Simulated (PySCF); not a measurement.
# C4H15BN2NaP: NMR shifts at several levels of theory

How much do the NMR shifts of C4H15BN2NaP (`[BH3-]P(N(C)C)N(C)C.[Na+]`) depend on the level of theory, and what does each level cost?

Computed with PySCF 2.14.0, with density-fitted response routines of our own, on a single molecule in the gas phase. Atoms are numbered from 0 throughout.

## 1. The molecule as given

24 atoms, charge 0, multiplicity 1; geometry from: GFN2-xTB.

Bonds of the start (Å): B0–P1 1.95, P1–N2 1.72, N2–C3 1.45, N2–C4 1.44, P1–N5 1.72, N5–C6 1.45, N5–C7 1.45, B0–H9 1.22, B0–H10 1.19, B0–H11 1.25, C3–H12 1.09, C3–H13 1.10, C3–H14 1.09, C4–H15 1.09, C4–H16 1.11, C4–H17 1.09, C6–H18 1.09, C6–H19 1.10, C6–H20 1.09, C7–H21 1.10, C7–H22 1.09, C7–H23 1.09.

## 2. Geometry optimisation at PBE0-D3(BJ)/def2-SVP

What the job is given:

```
{"job": {"xc": "PBE0", "basis": "def2-SVP", "d3": "d3bj", "grid": 1, "kind": "geom"}, "charge": 0, "multiplicity": 1}
B     -1.161940    -1.206360     1.020760
P      0.035050     0.122910     0.252290
N      1.118900    -0.740240    -0.775000
C      2.108700     0.104320    -1.417770
C      1.720320    -1.918320    -0.198340
N     -0.777390     0.948180    -1.026140
C     -1.616260     0.114370    -1.867080
C     -1.447990     2.168280    -0.635480
Na    -0.033940     0.151080     2.829470
H     -2.089860    -0.518910     1.422440
H     -1.494060    -2.074190     0.284390
H     -0.510430    -1.622050     2.005700
H      2.529790    -0.418170    -2.280010
H      2.932540     0.376620    -0.740500
H      1.614630     1.011800    -1.761170
H      0.942940    -2.535370     0.245310
H      2.473440    -1.680780     0.577150
H      2.218930    -2.488340    -0.986090
H     -1.792830     0.625960    -2.817200
H     -2.584590    -0.111590    -1.403980
H     -1.088540    -0.818050    -2.057600
H     -2.402840     1.988510    -0.119010
H     -0.793780     2.739600     0.027180
H     -1.654310     2.767390    -1.526740
```

The log of the run:

```text
step   0  E = -798.50843591  max force = 0.015930
step   1  E = -798.50812165  max force = 0.014743
step   2  E = -798.51275697  max force = 0.006329
step   3  E = -798.51358231  max force = 0.012179
step   4  E = -798.51499572  max force = 0.004730
step   5  E = -798.51542289  max force = 0.003275
step   6  E = -798.51588039  max force = 0.002354
step   7  E = -798.51595776  max force = 0.001116
step   8  E = -798.51600380  max force = 0.000448
step   9  E = -798.51601414  max force = 0.000571
step  10  E = -798.51602262  max force = 0.000425
optimisation converged
```

Wall time 2.5 min (8 threads of Intel Xeon Platinum 8259CL at 2.50GHz (Skylake/Cascade Lake), shared host).

The steps of the relaxation: (the energy doesn't fall at every step)

```
step  energy from step 0 (eV)  largest force component (eV/Å)
   0                   0.0000                          0.8192
   1                   0.0086                          0.7581
   2                  -0.1176                          0.3255
   3                  -0.1400                          0.6263
   4                  -0.1785                          0.2432
   5                  -0.1901                          0.1684
   6                  -0.2026                          0.1210
   7                  -0.2047                          0.0574
   8                  -0.2059                          0.0230
   9                  -0.2062                          0.0294
  10                  -0.2064                          0.0219
```

Distances of close pairs at the start and the end, largest changes first:

```
   bond  before (Å)  after (Å)  change (Å)
 Na8–H9       2.580      2.267      -0.313
Na8–H11       2.012      2.251      +0.238
 P1–Na8       2.578      2.655      +0.077
 B0–H10       1.186      1.220      +0.034
 B0–Na8       2.527      2.493      -0.034
  B0–H9       1.223      1.251      +0.028
  B0–P1       1.947      1.961      +0.014
 C7–H23       1.094      1.106      +0.012
```

The final coordinates are the input of the step that follows.

```
                         at the end point                value
  point group (found at 0.08 Å tolerance)                   C1
rotational constants (GHz, main isotopes)  1.174, 1.111, 0.755
                        dipole moment (D)                 6.20
```


## 3. Nuclear shieldings: PBE0/pcSseg-1

What the job is given:

```
{"job": {"kind": "nmr", "xc": "PBE0", "basis": "pcSseg-1", "pop": false}, "charge": 0, "multiplicity": 1}
B     -1.060670    -1.262757     1.137134
P      0.019698     0.120706     0.262481
N      1.186141    -0.688742    -0.731113
C      2.179739     0.161158    -1.336214
C      1.675671    -1.975804    -0.317199
N     -0.893013     0.915791    -0.959360
C     -1.628407     0.109895    -1.902819
C     -1.475534     2.194695    -0.664294
Na    -0.334453     0.362420     2.882784
H     -1.980421    -0.584544     1.645244
H     -1.517774    -2.151379     0.437772
H     -0.355207    -1.730815     2.056023
H      2.620826    -0.337518    -2.216927
H      3.010969     0.429573    -0.647673
H      1.702300     1.089931    -1.681537
H      0.845548    -2.599457     0.040443
H      2.441225    -1.924477     0.490316
H      2.146920    -2.488437    -1.174109
H     -1.758658     0.659363    -2.852379
H     -2.632375    -0.183005    -1.534835
H     -1.056306    -0.804391    -2.115107
H     -2.470965     2.131024    -0.173066
H     -0.806101     2.764185    -0.000380
H     -1.612673     2.779232    -1.592606
```

With the program's defaults for keys left out, this is: GIAO PBE0/pcSseg-1 NMR shielding, non-relativistic, gas phase.

The log of the run:

```text
coarse grid: 20104 points
cycle   1  E = -798.6763573001  dE =  7.266e-01  |g| = 4.964e-01  |ddm| = 4.238e+00
cycle   2  E = -798.6545800167  dE =  2.178e-02  |g| = 5.776e-01  |ddm| = 1.554e+00
cycle   3  E = -798.7567322346  dE = -1.022e-01  |g| = 1.043e-01  |ddm| = 8.713e-01
cycle   4  E = -798.7588272192  dE = -2.095e-03  |g| = 4.031e-02  |ddm| = 1.542e-01
cycle   5  E = -798.7592037443  dE = -3.765e-04  |g| = 8.335e-03  |ddm| = 4.997e-02
cycle   6  E = -798.7592183908  dE = -1.465e-05  |g| = 2.858e-03  |ddm| = 1.294e-02
cycle   7  E = -798.7592202794  dE = -1.889e-06  |g| = 7.771e-04  |ddm| = 3.463e-03
final grid: 181848 points
cycle   8  E = -798.8112554735  dE = -4.795e-05  |g| = 1.003e-02  |ddm| = 3.521e-02
cycle   9  E = -798.8112427413  dE =  1.273e-05  |g| = 1.236e-02  |ddm| = 2.077e-02
cycle  10  E = -798.8112797526  dE = -3.701e-05  |g| = 1.771e-03  |ddm| = 1.317e-02
cycle  11  E = -798.8112804259  dE = -6.733e-07  |g| = 2.549e-04  |ddm| = 1.944e-03
cycle  12  E = -798.8112804386  dE = -1.269e-08  |g| = 6.851e-05  |ddm| = 2.720e-04
cycle  13  E = -798.8112804394  dE = -7.710e-10  |g| = 3.209e-05  |ddm| = 1.025e-04
cycle  14  E = -798.8112804396  dE = -2.317e-10  |g| = 7.929e-06  |ddm| = 3.772e-05
converged SCF energy = -798.8112804396

GIAO shielding tensors (ppm)
atom      isotropic    diamagn.    paramagn.     s11        s22        s33       span
  0 B      136.368     198.279     -61.911    124.102    129.118    155.883     31.782
  1 P      174.562     970.379    -795.817     53.650    201.149    268.887    215.237
  2 N      225.011     330.658    -105.647    171.607    244.750    258.676     87.069
  3 C      142.465     245.222    -102.757    112.778    131.938    182.681     69.903
  4 C      145.625     244.875     -99.250    126.305    128.531    182.040     55.735
  5 N      232.975     331.428     -98.452    179.328    255.433    264.166     84.838
  6 C      148.278     245.284     -97.006    126.219    136.478    182.138     55.919
  7 C      140.502     243.969    -103.467    116.153    122.000    183.352     67.199
  8 Na     565.701     630.227     -64.526    553.995    564.922    578.186     24.191
  9 H       30.972      33.122      -2.150     28.615     30.848     33.454      4.839
 10 H       29.167      31.698      -2.531     26.313     27.035     34.154      7.841
 11 H       31.160      33.364      -2.204     28.762     31.386     33.331      4.570
 12 H       29.178      29.485      -0.307     24.630     26.497     36.406     11.777
 13 H       29.442      29.685      -0.243     25.489     26.711     36.127     10.637
 14 H       28.347      31.271      -2.924     22.919     28.697     33.423     10.504
 15 H       27.997      30.860      -2.863     22.541     28.700     32.750     10.209
 16 H       29.527      29.818      -0.291     25.094     26.836     36.651     11.557
 17 H       29.009      29.213      -0.204     24.364     26.416     36.247     11.882
 18 H       29.313      29.556      -0.243     24.957     26.491     36.491     11.534
 19 H       28.942      30.096      -1.154     24.097     27.081     35.646     11.549
 20 H       27.995      31.724      -3.729     22.833     28.724     32.427      9.594
 21 H       28.947      29.482      -0.534     23.917     26.871     36.054     12.138
 22 H       28.569      30.460      -1.891     24.737     26.920     34.049      9.312
 23 H       28.648      28.771      -0.123     24.039     25.797     36.107     12.068
```

Run time: 38 s. Hardware: 8 threads of Intel Xeon Platinum 8259CL at 2.50GHz (Skylake/Cascade Lake), shared host.

Shifts follow as δ = σ(reference) − σ, with reference shieldings (ppm) from runs at the same level and on the same kind of geometry: 1H TMS 31.27, 13C TMS 184.4, 15N NH3 265.7, 31P H3PO4 310.1, 11B BF3·OEt2 100.7. The references are single molecules in the gas phase, so shifts against H2O, NH3, PH3, H3PO4 or CFCl3 are not on the usual liquid scales and can be off by tens of ppm. Each atom is listed at this fixed geometry, with no averaging over motion; a spectrum would average atoms that exchange fast.

```
atoms  σ (ppm)  δ (ppm)
   C7    140.5     43.9
   C3    142.5     41.9
   C4    145.6     38.8
   C6    148.3     36.1
  H20    27.99     3.27
  H15    28.00     3.27
  H14    28.35     2.92
  H22    28.57     2.70
  H23    28.65     2.62
  H19    28.94     2.33
  H21    28.95     2.32
  H17    29.01     2.26
  H10    29.17     2.10
  H12    29.18     2.09
  H18    29.31     1.95
  H13    29.44     1.82
  H16    29.53     1.74
   H9    30.97     0.29
  H11    31.16     0.11
   B0    136.4    -35.6
   P1    174.6    135.6
   N2    225.0     40.7
   N5    233.0     32.7
  Na8      566        –
```

## 4. NMR shieldings: PBE/pcSseg-1

Settings changed since step 3:

```diff
@@ -1,2 +1,2 @@
-{"job": {"kind": "nmr", "xc": "PBE0", "basis": "pcSseg-1", "pop": false}, "charge": 0, "multiplicity": 1}
+{"job": {"kind": "nmr", "xc": "PBE", "basis": "pcSseg-1", "pop": false}, "charge": 0, "multiplicity": 1}
 B     -1.060670    -1.262757     1.137134
```

Level: GIAO PBE/pcSseg-1 NMR shielding, non-relativistic, gas phase.

The log of the run:

```text
coarse grid: 20104 points
cycle   1  E = -798.4827987275  dE =  5.556e-01  |g| = 7.306e-01  |ddm| = 4.304e+00
cycle   2  E = -797.5569452318  dE =  9.259e-01  |g| = 1.656e+00  |ddm| = 3.243e+00
cycle   3  E = -798.5878667523  dE = -1.031e+00  |g| = 5.040e-01  |ddm| = 2.920e+00
cycle   4  E = -798.6542315368  dE = -6.636e-02  |g| = 8.601e-02  |ddm| = 7.105e-01
cycle   5  E = -798.6571447694  dE = -2.913e-03  |g| = 5.870e-02  |ddm| = 3.270e-01
cycle   6  E = -798.6579887248  dE = -8.440e-04  |g| = 2.029e-02  |ddm| = 1.017e-01
cycle   7  E = -798.6580872776  dE = -9.855e-05  |g| = 5.843e-03  |ddm| = 3.857e-02
cycle   8  E = -798.6580970966  dE = -9.819e-06  |g| = 2.264e-03  |ddm| = 1.084e-02
final grid: 181848 points
cycle   9  E = -798.7286935273  dE = -4.697e-05  |g| = 1.700e-02  |ddm| = 4.943e-02
cycle  10  E = -798.7285428874  dE =  1.506e-04  |g| = 2.986e-02  |ddm| = 4.627e-02
cycle  11  E = -798.7287582065  dE = -2.153e-04  |g| = 5.147e-03  |ddm| = 3.625e-02
cycle  12  E = -798.7287643343  dE = -6.128e-06  |g| = 6.247e-04  |ddm| = 6.602e-03
cycle  13  E = -798.7287644224  dE = -8.810e-08  |g| = 1.218e-04  |ddm| = 9.685e-04
cycle  14  E = -798.7287644258  dE = -3.418e-09  |g| = 4.669e-05  |ddm| = 2.565e-04
cycle  15  E = -798.7287644264  dE = -5.784e-10  |g| = 1.194e-05  |ddm| = 7.303e-05
converged SCF energy = -798.7287644264

GIAO shielding tensors (ppm)
atom      isotropic    diamagn.    paramagn.     s11        s22        s33       span
  0 B      130.922     199.658     -68.735    115.994    121.950    154.822     38.828
  1 P      146.310     971.429    -825.119     39.789    174.708    224.433    184.644
  2 N      206.828     330.180    -123.352    160.365    216.459    243.659     83.294
  3 C      136.772     245.745    -108.974    105.014    126.202    179.098     74.084
  4 C      140.389     245.406    -105.017    119.565    123.219    178.382     58.818
  5 N      217.920     330.817    -112.897    169.553    233.910    250.297     80.744
  6 C      143.083     245.695    -102.612    119.685    131.085    178.478     58.793
  7 C      134.830     244.480    -109.650    110.456    114.706    179.328     68.872
  8 Na     561.080     630.880     -69.800    546.092    559.127    578.021     31.929
  9 H       30.695      33.219      -2.524     28.318     30.794     32.974      4.656
 10 H       29.025      31.932      -2.907     26.161     26.828     34.085      7.924
 11 H       30.934      33.461      -2.526     28.477     31.409     32.916      4.440
 12 H       29.041      29.320      -0.279     24.605     26.552     35.966     11.361
 13 H       29.297      29.614      -0.317     25.418     26.701     35.772     10.354
 14 H       28.146      31.543      -3.398     23.012     28.379     33.047     10.035
 15 H       27.801      31.208      -3.408     22.617     28.460     32.325      9.708
 16 H       29.313      29.777      -0.464     24.964     26.813     36.160     11.195
 17 H       28.879      29.040      -0.162     24.402     26.438     35.796     11.394
 18 H       29.187      29.342      -0.155     25.039     26.509     36.015     10.976
 19 H       28.759      29.987      -1.227     23.916     27.062     35.299     11.383
 20 H       27.844      32.057      -4.213     22.932     28.521     32.080      9.148
 21 H       28.704      29.439      -0.734     23.657     26.842     35.614     11.957
 22 H       28.310      30.712      -2.402     24.793     26.663     33.475      8.682
 23 H       28.479      28.600      -0.121     24.033     25.729     35.673     11.640
```

Wall time 30 s (8 threads of Intel Xeon Platinum 8259CL at 2.50GHz (Skylake/Cascade Lake), shared host).

In short: δ C7 45.2, C3 43.3, C4 39.6, C6 36.9, H15 3.40, H20 3.35 ppm.

(Continued in part 2 of 2.)
